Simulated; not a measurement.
# Nb2AlC: one candidate of a structure search, part 2 of 3

Aim: relax a trial structure of Nb2AlC and see where it ends.

DFT PBE, scalar-relativistic, plane waves, PAW. The steps go on from the part before.

## 5. Final relaxation

The end of the coarse run is made exact in the group found at a tolerance of 0.06 Å and reduced to its primitive cell.

File input.yaml:

```yaml
crystal:
  lattice:
    - [-1.9622590587, 2.4176847553, 3.4722049095]
    - [1.9622590587, -2.4176847553, 3.4722049095]
    - [1.9622590587, 2.4176847553, -3.4722049095]
  atoms:
    - { symbol: Al, position: [0.5, 0.0, 0.5] }
    - { symbol: Nb, position: [0.7922911943, 0.7922911943, 0.0] }
    - { symbol: Nb, position: [0.2077088057, 0.2077088057, 0.0] }
    - { symbol: C, position: [0.5, 0.5, 0.0] }
basis:
  ecutwfc: 420
kpoints:
  mp_grid: { grid: [16, 16, 16] }
hamiltonian:
  xc: pbe
scf:
  occupations: { method: gaussian, width: 0.1 }
output:
  forces: true
  stress: true
  eigenvalues: true
  write_density: true
  write_potential: true
  elf: true
  volumetric_format: npy
relax:
  adjacent_minimum: "off"
  f_tol: 0.01
  max_steps: 80
  cell: { stress_tol: 0.05 }
```

Run with:

```sh
> dft run input.yaml --threads 1 --pin off --max-ram 2560MiB --backend cpu --events-out ev --progress --plain --runs-dir out
```

Output:

```text
Warning: RAYON_NUM_THREADS=1 ignored (pool sized by the plan → 1); use --threads N
Engine: dft, x86_64-unknown-linux-gnu
Pseudopotentials: kind: paw
Pseudopotential: Al, paw, valence charge 3, recommended cutoff 420 eV (normal), Al.paw
Pseudopotential: Nb, paw, valence charge 13, recommended cutoff 420 eV (normal), Nb.paw
Pseudopotential: C, paw, valence charge 4, recommended cutoff 420 eV (normal), C.paw
Functional definition: PBE
  parameter kappa = 0.804
  parameter beta = 0.06672455060314922
  exchange = pbe_x(kappa = kappa, mu = beta*pi^2/3)
  correlation = pbe_c(beta = beta)
Crystal: 4 atoms, lattice volume = 65.890 Å³
Basis set: ecut = 420 eV, 1289 PW (Γ), exchange–correlation on 64×64×64 points (8 copies of the dense FFT grid, shifted against one another)
Bands: 21, of which v1, the nominal top of the filled ones, is band 17 counted from 1 (16 counted from 0)
Symmetry: 8 space group operations
Space group: Immm (ITA 71), of the structure as read, at distance tolerance 4.0e-5 Å
k-points: 621 of 4096
Non-local potential: Al, projectors of the file, l = 0: 2, l = 1: 2, l = 2: 1
Non-local potential: Nb, projectors of the file, l = 0: 3, l = 1: 2, l = 2: 2, l = 3: 1
Non-local potential: C, projectors of the file, l = 0: 2, l = 1: 2, l = 2: 1
PAW form: soft (Blöchl's): semilocal exchange-correlation on the pseudo side does not see the compensation charge
PAW one-centre angular grid: Al, 110 points (default); XC on 64 Gauss nodes
PAW one-centre angular grid: Nb, 590 points (default); XC on 64 Gauss nodes
PAW one-centre angular grid: C, 110 points (default); XC on 64 Gauss nodes
Initial density: superposition of atomic densities (neutral atoms: chi_scale 0, normalization atom), corrected by the library's trained network
Initial wavefunctions: pseudopotential atomic-orbital guess
Functional: x = pbe(κ = 0.804, μ = 0.2195149727645171), c = pbe(β = 0.06672455060314922)
SCF iter   1: F=—  HF=-9890.431082 eV  |F-HF|=—  |Δ(HF+E_count)|=         —  Δρ=1.07e-2  dr2=9.79e-2  ethr=1.77e-3  ⟨swp⟩=5.3  Hψ=61165  notcnv=0
preconditioner: auto → Kerker (q_TF=auto, 2.431 Å⁻¹)  [metal: Δε(μ)=0.005 eV  Ē_g=5.116 eV  σ=0.100 eV  W_gap=0.03  n_scr=14 (ndim 8)  ℏωp=18.9 eV  f_vac=0.000  D(μ)=3.17/eV (n_scr^D=24)]
SCF iter   2: F=—  HF=-9890.414794 eV  |F-HF|=—  |Δ(HF+E_count)|=   1.63e-2  Δρ=5.26e-3  dr2=2.05e-2  ethr=2.97e-4  ⟨swp⟩=1.0  Hψ=18010  notcnv=0
SCF iter   3: F=—  HF=-9890.411181 eV  |F-HF|=—  |Δ(HF+E_count)|=   3.61e-3  Δρ=1.08e-3  dr2=6.51e-4  ethr=6.22e-5  ⟨swp⟩=2.0  Hψ=16788  notcnv=0
SCF iter   4: F=—  HF=-9890.411157 eV  |F-HF|=—  |Δ(HF+E_count)|=   2.43e-5  Δρ=1.88e-4  dr2=3.00e-5  ethr=1.97e-6  ⟨swp⟩=2.3  Hψ=16864  notcnv=0
SCF iter   5: F=—  HF=-9890.411121 eV  |F-HF|=—  |Δ(HF+E_count)|=   3.59e-5  Δρ=4.75e-5  dr2=2.48e-6  ethr=9.10e-8  ⟨swp⟩=2.2  Hψ=16791  notcnv=0  defer=1
SCF iter   6: F=—  HF=-9890.411121 eV  |F-HF|=—  |Δ(HF+E_count)|=   2.09e-8  Δρ=1.35e-5  dr2=1.99e-7  ethr=7.52e-9  ⟨swp⟩=2.6  Hψ=18308  notcnv=0  defer=1
SCF iter   7: F=-9890.411121 eV  HF=-9890.411121 eV  |F-HF|=9.11e-10  |Δ(HF+E_count)|=   1.06e-8  Δρ=3.16e-6  dr2=8.46e-9  ethr=3.03e-10  ⟨swp⟩=8.1  Hψ=76262  notcnv=0
the search or the solves at the SCF's close seem to have found levels that the self-consistency loop had missed (the run counts 1). By its estimate they hold under 1e-12 electrons; where the run keeps them, the occupations were computed again with them
SCF 1 converged in 7 iterations: F = -9890.411121 eV  dr2 = 8.46e-9
relax step   1: F+E_penalty+E_count = -9890.41112097 eV  Δ(F+E_penalty+E_count) = +0.000e0 eV  max|allowed force component| = 6.315e-3 eV/Å  Δτ_max = 0.0000 Å  P = +0.104 GPa  Ω = 65.890 Å³  (7 SCF iters, dr2 threshold 1.00e-7 eV, accepted)
Crystal: 4 atoms, lattice volume = 66.138 Å³
Initial density: handed on by an earlier stage of this run
Initial wavefunctions: those handed on with the density
iter 1 solved again at ethr=8.27e-7 eV; its pass at ethr=3.10e-3 eV (dr2=2.73e-4 eV) is discarded
SCF iter   1: F=—  HF=-9890.411094 eV  |F-HF|=—  |Δ(HF+E_count)|=         —  Δρ=5.97e-4  dr2=3.07e-4  ethr=8.27e-7  ⟨swp⟩=3.1  Hψ=78053  notcnv=0
preconditioner: auto → Kerker (q_TF=auto, 2.430 Å⁻¹)  [metal: Δε(μ)=0.002 eV  Ē_g=5.146 eV  σ=0.100 eV  W_gap=0.01  n_scr=14 (ndim 8)  ℏωp=18.8 eV  f_vac=0.000  D(μ)=3.01/eV (n_scr^D=24)]
SCF iter   2: F=—  HF=-9890.411011 eV  |F-HF|=—  |Δ(HF+E_count)|=   8.34e-5  Δρ=3.22e-4  dr2=9.06e-5  ethr=8.27e-7  ⟨swp⟩=1.5  Hψ=14702  notcnv=0
SCF iter   3: F=—  HF=-9890.410992 eV  |F-HF|=—  |Δ(HF+E_count)|=   1.84e-5  Δρ=6.94e-5  dr2=6.81e-6  ethr=2.75e-7  ⟨swp⟩=2.2  Hψ=16760  notcnv=0
SCF iter   4: F=—  HF=-9890.410991 eV  |F-HF|=—  |Δ(HF+E_count)|=   1.51e-6  Δρ=2.25e-5  dr2=6.09e-7  ethr=2.06e-8  ⟨swp⟩=2.0  Hψ=16603  notcnv=0
iter 5 did not close the SCF: its close was put off for the readings that it lacked (scf_convergence_deferred on its scf_iter line)
SCF iter   5: F=-9890.410991 eV  HF=-9890.410991 eV  |F-HF|=2.02e-9  |Δ(HF+E_count)|=   7.99e-8  Δρ=6.65e-6  dr2=3.94e-8  ethr=1.84e-9  ⟨swp⟩=2.0  Hψ=18045  notcnv=0
SCF iter   6: F=-9890.410991 eV  HF=-9890.410991 eV  |F-HF|=4.13e-10  |Δ(HF+E_count)|=   4.42e-9  Δρ=1.33e-6  dr2=1.08e-9  ethr=1.19e-10  ⟨swp⟩=5.8  Hψ=74539  notcnv=0
SCF 2 converged in 6 iterations: F = -9890.410991 eV  dr2 = 1.08e-9
relax step   2: F+E_penalty+E_count = -9890.41099059 eV  Δ(F+E_penalty+E_count) = +1.304e-4 eV  max|allowed force component| = 7.427e-4 eV/Å  Δτ_max = 0.0019 Å  P = -0.354 GPa  Ω = 66.138 Å³  energy of the carried Pulay correction = -1.467e-4 eV  (6 SCF iters, dr2 threshold 4.00e-7 eV, accepted)
Crystal: 4 atoms, lattice volume = 65.972 Å³
iter 1 solved again at ethr=2.02e-7 eV; its pass at ethr=3.10e-3 eV (dr2=6.68e-5 eV) is discarded
SCF iter   1: F=—  HF=-9890.411400 eV  |F-HF|=—  |Δ(HF+E_count)|=         —  Δρ=2.36e-4  dr2=6.32e-5  ethr=2.02e-7  ⟨swp⟩=2.3  Hψ=74874  notcnv=0
preconditioner: auto → Kerker (q_TF=auto, 2.431 Å⁻¹)  [metal: Δε(μ)=0.001 eV  Ē_g=5.157 eV  σ=0.100 eV  W_gap=0.01  n_scr=14 (ndim 8)  ℏωp=18.8 eV  f_vac=0.000  D(μ)=3.01/eV (n_scr^D=24)]
SCF iter   2: F=—  HF=-9890.411354 eV  |F-HF|=—  |Δ(HF+E_count)|=   4.59e-5  Δρ=1.24e-4  dr2=1.73e-5  ethr=1.91e-7  ⟨swp⟩=1.7  Hψ=15302  notcnv=0
SCF iter   3: F=—  HF=-9890.411350 eV  |F-HF|=—  |Δ(HF+E_count)|=   3.70e-6  Δρ=3.29e-5  dr2=1.70e-6  ethr=5.23e-8  ⟨swp⟩=2.1  Hψ=15961  notcnv=0
iter 4 did not close the SCF: its close was put off for the readings that it lacked (scf_convergence_deferred on its scf_iter line)
SCF iter   4: F=-9890.411350 eV  HF=-9890.411350 eV  |F-HF|=2.79e-8  |Δ(HF+E_count)|=   4.27e-7  Δρ=1.00e-5  dr2=1.14e-7  ethr=5.15e-9  ⟨swp⟩=2.1  Hψ=16813  notcnv=0
iter 5 did not close the SCF: its close was put off for the readings that it lacked (scf_convergence_deferred on its scf_iter line)
SCF iter   5: F=-9890.411350 eV  HF=-9890.411350 eV  |F-HF|=3.20e-10  |Δ(HF+E_count)|=   1.03e-8  Δρ=2.85e-6  dr2=6.68e-9  ethr=3.47e-10  ⟨swp⟩=2.0  Hψ=18096  notcnv=0
SCF iter   6: F=-9890.411350 eV  HF=-9890.411350 eV  |F-HF|=7.46e-11  |Δ(HF+E_count)|=   1.50e-9  Δρ=4.91e-7  dr2=1.57e-10  ethr=2.03e-11  ⟨swp⟩=5.1  Hψ=69853  notcnv=0
SCF 3 converged in 6 iterations: F = -9890.411350 eV  dr2 = 1.57e-10
relax step   3: F+E_penalty+E_count = -9890.41134988 eV  Δ(F+E_penalty+E_count) = -3.593e-4 eV  max|allowed force component| = 3.496e-4 eV/Å  Δτ_max = 0.0001 Å  P = -0.054 GPa  Ω = 65.972 Å³  energy of the carried Pulay correction = -4.000e-5 eV  (6 SCF iters, dr2 threshold 4.00e-7 eV, accepted)
Crystal: 4 atoms, lattice volume = 65.948 Å³
iter 1 solved again at ethr=3.34e-9 eV; its pass at ethr=3.10e-3 eV (dr2=1.10e-6 eV) is discarded
SCF iter   1: F=—  HF=-9890.411412 eV  |F-HF|=—  |Δ(HF+E_count)|=         —  Δρ=5.56e-5  dr2=1.72e-6  ethr=3.34e-9  ⟨swp⟩=3.2  Hψ=80938  notcnv=0
preconditioner: auto → Kerker (q_TF=auto, 2.431 Å⁻¹)  [metal: Δε(μ)=0.001 eV  Ē_g=5.157 eV  σ=0.100 eV  W_gap=0.01  n_scr=14 (ndim 8)  ℏωp=18.9 eV  f_vac=0.000  D(μ)=3.00/eV (n_scr^D=24)]
SCF iter   2: F=—  HF=-9890.411375 eV  |F-HF|=—  |Δ(HF+E_count)|=   3.65e-5  Δρ=3.03e-5  dr2=5.07e-7  ethr=3.34e-9  ⟨swp⟩=1.6  Hψ=15472  notcnv=0
iter 3 did not close the SCF: its close was put off for the readings that it lacked (scf_convergence_deferred on its scf_iter line)
SCF iter   3: F=-9890.411375 eV  HF=-9890.411375 eV  |F-HF|=1.37e-9  |Δ(HF+E_count)|=   1.19e-7  Δρ=3.49e-6  dr2=6.29e-9  ethr=1.54e-9  ⟨swp⟩=2.6  Hψ=20862  notcnv=0
iter 4 did not close the SCF: its close was put off for the readings that it lacked (scf_convergence_deferred on its scf_iter line)
SCF iter   4: F=-9890.411375 eV  HF=-9890.411375 eV  |F-HF|=2.18e-11  |Δ(HF+E_count)|=  7.59e-10  Δρ=6.48e-7  dr2=2.41e-10  ethr=1.91e-11  ⟨swp⟩=2.6  Hψ=20730  notcnv=0
iter 5 did not close the SCF: its close was put off for the readings that it lacked (scf_convergence_deferred on its scf_iter line)
SCF iter   5: F=-9890.411375 eV  HF=-9890.411375 eV  |F-HF|=3.64e-12  |Δ(HF+E_count)|=  5.46e-12  Δρ=1.36e-7  dr2=1.42e-11  ethr=1.00e-12  ⟨swp⟩=2.3  Hψ=17529  notcnv=0
SCF iter   6: F=-9890.411375 eV  HF=-9890.411375 eV  |F-HF|=0.00e0  |Δ(HF+E_count)|=  1.82e-12  Δρ=3.73e-8  dr2=1.32e-12  ethr=1.00e-12  ⟨swp⟩=4.0  Hψ=54002  notcnv=0
SCF 4 converged in 6 iterations: F = -9890.411375 eV  dr2 = 1.32e-12
relax step   4: F+E_penalty+E_count = -9890.41137498 eV  Δ(F+E_penalty+E_count) = -2.510e-5 eV  max|allowed force component| = 2.205e-4 eV/Å  Δτ_max = 0.0004 Å  P = -0.016 GPa  Ω = 65.948 Å³  energy of the carried Pulay correction = -2.261e-5 eV  (6 SCF iters, accepted)
Initial wavefunctions: pseudopotential atomic-orbital guess (no wavefunctions were taken with the density)
iter 1 solved again at ethr=2.67e-8 eV; its pass at ethr=3.10e-3 eV (dr2=8.82e-6 eV) is discarded
SCF iter   1: F=—  HF=-9890.411434 eV  |F-HF|=—  |Δ(HF+E_count)|=         —  Δρ=1.18e-5  dr2=5.14e-9  ethr=2.67e-8  ⟨swp⟩=3.1  Hψ=97519  notcnv=0
SCF iter   2: F=—  HF=-9890.411398 eV  |F-HF|=—  |Δ(HF+E_count)|=   3.59e-5  Δρ=6.07e-6  dr2=1.27e-9  ethr=1.56e-11  ⟨swp⟩=2.8  Hψ=24454  notcnv=0
iter 3 did not close the SCF: its close was put off for the readings that it lacked (scf_convergence_deferred on its scf_iter line)
SCF iter   3: F=-9890.411398 eV  HF=-9890.411398 eV  |F-HF|=1.21e-9  |Δ(HF+E_count)|=   8.40e-8  Δρ=8.09e-7  dr2=3.27e-11  ethr=3.85e-12  ⟨swp⟩=2.0  Hψ=18151  notcnv=0
iter 4 did not close the SCF: its close was put off for the readings that it lacked (scf_convergence_deferred on its scf_iter line)
SCF iter   4: F=-9890.411398 eV  HF=-9890.411398 eV  |F-HF|=1.09e-11  |Δ(HF+E_count)|=   1.21e-9  Δρ=9.11e-8  dr2=1.90e-12  ethr=1.00e-12  ⟨swp⟩=1.1  Hψ=13075  notcnv=0
iter 5 did not close the SCF: its close was put off for the readings that it lacked (scf_convergence_deferred on its scf_iter line)
SCF iter   5: F=-9890.411398 eV  HF=-9890.411398 eV  |F-HF|=1.82e-12  |Δ(HF+E_count)|=  5.46e-12  Δρ=1.78e-8  dr2=1.58e-13  ethr=1.00e-12  ⟨swp⟩=1.0  Hψ=13041  notcnv=0
iter 6 did not close the SCF: its close was put off for the readings that it lacked (scf_convergence_deferred on its scf_iter line)
SCF iter   6: F=-9890.411398 eV  HF=-9890.411398 eV  |F-HF|=1.82e-12  |Δ(HF+E_count)|=    0.00e0  Δρ=6.15e-9  dr2=2.62e-14  ethr=1.00e-12  ⟨swp⟩=1.0  Hψ=13041  notcnv=0
SCF iter   7: F=-9890.411398 eV  HF=-9890.411398 eV  |F-HF|=0.00e0  |Δ(HF+E_count)|=  1.82e-12  Δρ=1.56e-9  dr2=2.35e-15  ethr=1.00e-12  ⟨swp⟩=2.6  Hψ=37823  notcnv=0
SCF 5 converged in 7 iterations: F = -9890.411398 eV  dr2 = 2.35e-15
relax step   5: F+E_penalty+E_count = -9890.41139833 eV  Δ(F+E_penalty+E_count) = -2.335e-5 eV  max|allowed force component| = 1.994e-4 eV/Å  Δτ_max = 0.0000 Å  P = -0.016 GPa  Ω = 65.948 Å³  stress off target by 3.73e-2 GPa  SCF on the basis re-selected at this cell (its energy is not comparable with the rows above)  (7 SCF iters)
basis re-selected at this cell: Δ(F+E_penalty+E_count) = -2.335e-5 eV, ΔP = +0.001 GPa vs the last step (what re-selecting the basis moved, of the pressure what is left beyond the Pulay correction that the steps carried, after the strain that the cell walked since its last selection, with what the two solves' SCF thresholds leave and, on support functions, any second-order correction that the steps lacked; it is no measure of the basis error at this ecutwfc). This SCF's stress stands 3.73e-2 GPa from its target on what of the cell is left free (relax.cell.stress_tol is 5.00e-2 GPa) and its largest allowed force component is 1.99e-4 eV/Å (relax.f_tol is 1.00e-2 eV/Å): within both
SCF converged after 7 iterations
Free energy (F): -9890.411398 eV
Harris-Foulkes:  -9890.411398 eV  (|F-HF|=0.00e0)
Internal energy: -9890.396394 eV  (E = F + TS)
E sigma→0 (E₀):  -9890.403896 eV
Entropy (-TS):   -0.015005 eV (-3.751 meV/atom)
Fermi energy:    12.480124 eV
--- Per-component energies (eV) ---
  E_band       = -242.224947
  E_kinetic    = 898.348942
  E_local      = -2004.507099  (includes V_loc(G=0)·N_el)
  E_nonlocal   = 279.726550
  E_hartree    = 660.753908
  E_xc         = -437.164933
  E_vxc        = -512.070924  (∫ρ·V_xc dr)
  E_paw        = -6713.510041  (= ΣΔE_a)
  E_vpaw       = -225.230252  (= ΣTr[D̂ρ^β])
  E_aug_tail   = 0.000019  (compensation charges beyond the density's cutoff)
  E_ewald      = -2574.043739
  E_smearing   = -0.015005  (= −TS)
  E_closure    = 0.000000  (closes the sum)
  Σ components = -9890.411398   (vs F -9890.411398, Δ=0.00e0)
--- Forces (eV/Å), atoms counted from 1 ---
  atom   1  Al     0.00000000     0.00000000     0.00000000
  atom   2  Nb     0.00000000    -0.00000000    -0.00019943
  atom   3  Nb     0.00000000     0.00000000     0.00019943
  atom   4  C      0.00000000     0.00000000     0.00000000
  max |Σ_I F_I| component: 2.71e-20 eV/Å
--- Stress (GPa, compression-positive) ---
       -0.037290      -0.000000      -0.000000
       -0.000000       0.009091       0.000000
       -0.000000       0.000000      -0.018631
  P = ⅓ Tr σ = -0.0156 GPa (-0.156 kbar)
--- Band table (eV; the first three rows and the last of 621) ---
  k-point 0: bands = ["-42.3481", "-42.2367", "-18.7494", "-18.4815", "-18.4723", "-18.3472", "-18.3013", "-18.1604", "0.5481", "7.3981", "7.6667", "8.1807", "8.7936", "10.2405", "11.0417", "12.7385", "13.8177", "13.8630", "14.1182", "14.5050", "15.1493"]
  k-point 1: bands = ["-42.3469", "-42.2378", "-18.7509", "-18.4795", "-18.4661", "-18.3447", "-18.3075", "-18.1673", "0.5804", "7.1866", "7.6515", "8.4528", "8.8140", "10.2759", "11.0722", "12.7259", "13.7267", "13.8664", "14.0156", "14.4718", "15.0931"]
  k-point 2: bands = ["-42.3434", "-42.2409", "-18.7552", "-18.4848", "-18.4382", "-18.3367", "-18.3287", "-18.1831", "0.6737", "6.8181", "7.6519", "8.8719", "8.9573", "10.3784", "11.1494", "12.6911", "13.3338", "13.8412", "13.9176", "14.3707", "15.0007"]
  k-point 620: bands = ["-42.2969", "-42.2873", "-18.8204", "-18.5436", "-18.5254", "-18.3008", "-18.2525", "-18.1057", "1.1775", "7.8952", "8.0511", "8.6689", "9.3921", "10.0997", "10.6404", "11.6573", "12.0323", "12.9580", "13.1864", "13.6082", "14.8143"]
--- Relaxed structure (4 steps of the walk, 4 accepted, 1 SCFs on fresh bases) ---
  F+E_penalty+E_count = -9890.41139833 eV   max|allowed force component| = 1.994e-4 eV/Å   (the final SCF, on the basis selected at the relaxed cell)
  cell:  # Å, volume = 65.9482 Å³
    - [-1.9613133149002793, 2.424624415161122, 3.4669825423245775]
    - [1.9613133149002793, -2.424624415161122, 3.4669825423245775]
    - [1.9613133149002793, 2.424624415161122, -3.4669825423245775]
  atoms:
    - { symbol: Al, position: [0.5, -7.31840115429369e-21, 0.5] }
    - { symbol: Nb, position: [0.7926351337225491, 0.7926351337225491, 0.0] }
    - { symbol: Nb, position: [0.20736486627745096, 0.20736486627745096, 0.0] }
    - { symbol: C, position: [0.5000000000000001, 0.5000000000000001, 0.0] }
```

Wall time 2 min (1 thread of Intel Xeon 6975P-C (Granite Rapids), shared host); peak memory 0.97 GiB.

Relaxation path:

```csv
step,energy from step 1 (eV/cell),largest force component (eV/Å),pressure (GPa),volume (Å³)
1,0.0000,0.0063,0.10,65.89
2,0.0001,0.0007,-0.35,66.14
3,-0.0002,0.0003,-0.05,65.97
4,-0.0003,0.0002,-0.02,65.95
5,-0.0003,0.0002,-0.02,65.95
```

Step 1 is the start. Step 5 repeats the geometry before it on a plane-wave basis chosen anew for that cell, so its energy need not be comparable with the rows above.

Lengths and angles in the start's conventional setting:

|  | before | after | change |
| --- | --- | --- | --- |
| a (Å) | 3.925 | 3.923 | 0.0 % |
| b (Å) | 4.835 | 4.849 | +0.3 % |
| c (Å) | 6.944 | 6.934 | -0.2 % |
| volume (Å³/atom) | 16.47 | 16.49 | +0.1 % |
| shortest distance (Å) | 1.962 | 1.961 | 0.0 % |
| space group (0.01 Å) | Immm | Immm | same |

Forces and stress were held to the start's 8 operations: a distortion of lower symmetry was not tested.

Axes a, b and c in the maps are those of this run's conventional cell (a, b, c = 3.923, 4.849, 6.934 Å).

Density in a lattice plane of the grid's cell (edges 3.92 and 6.93 Å, at 0.000 of the third edge), which holds Al and Nb and C.

Ten even steps from '0' (0.05 e/Å³) to '9' (5.18 e/Å³):
```
00000000000000
43100000000013
98410000000148
89720000000279
99510000000159
54200000000024
21100000000011
21100000000011
33210000000123
33210000000123
33210000000123
21100000000011
21100000000011
54200000000024
99510000000159
89720000000279
98410000000148
43100000000013
00000000000000
00000000000000
```
Columns run along the first of these edges and rows up along the second, over one cell in 14 and 20 even steps from the bottom left corner. Atoms in the plane (fractional): Al at (0.50, 0.50), Nb at (0.00, 0.79), Nb at (0.00, 0.21), C at (0.00, 0.50).

ELF in the same plane.

Ten even steps from '0' (0.01) to '9' (0.82):
```
22111111111112
87520112110257
78841123211488
15961135311695
68851256521588
87522477742257
54334577754334
99876432346789
68997200027998
03997101017993
68997200027998
99876432346789
54334577754334
87522477742257
68851256521588
15961135311695
78841123211488
87520112110257
22111111111112
11122211122211
```
Columns run along the first of these edges and rows up along the second, over one cell in 14 and 20 even steps from the bottom left corner. Atoms in the plane (fractional): Al at (0.50, 0.50), Nb at (0.00, 0.79), Nb at (0.00, 0.21), C at (0.00, 0.50).

Both are smooth fields of the valence electrons: close to the nuclei they are not physical.

Outside the cores ELF peaks at 0.84 in the shell around C, 0.6 Å from C; 0.83 beside C, off the lines to its neighbours, 0.7 Å from C; 0.83 on the C–Al line, 0.8 Å from C.

(Part 2 of 3 ends here.)
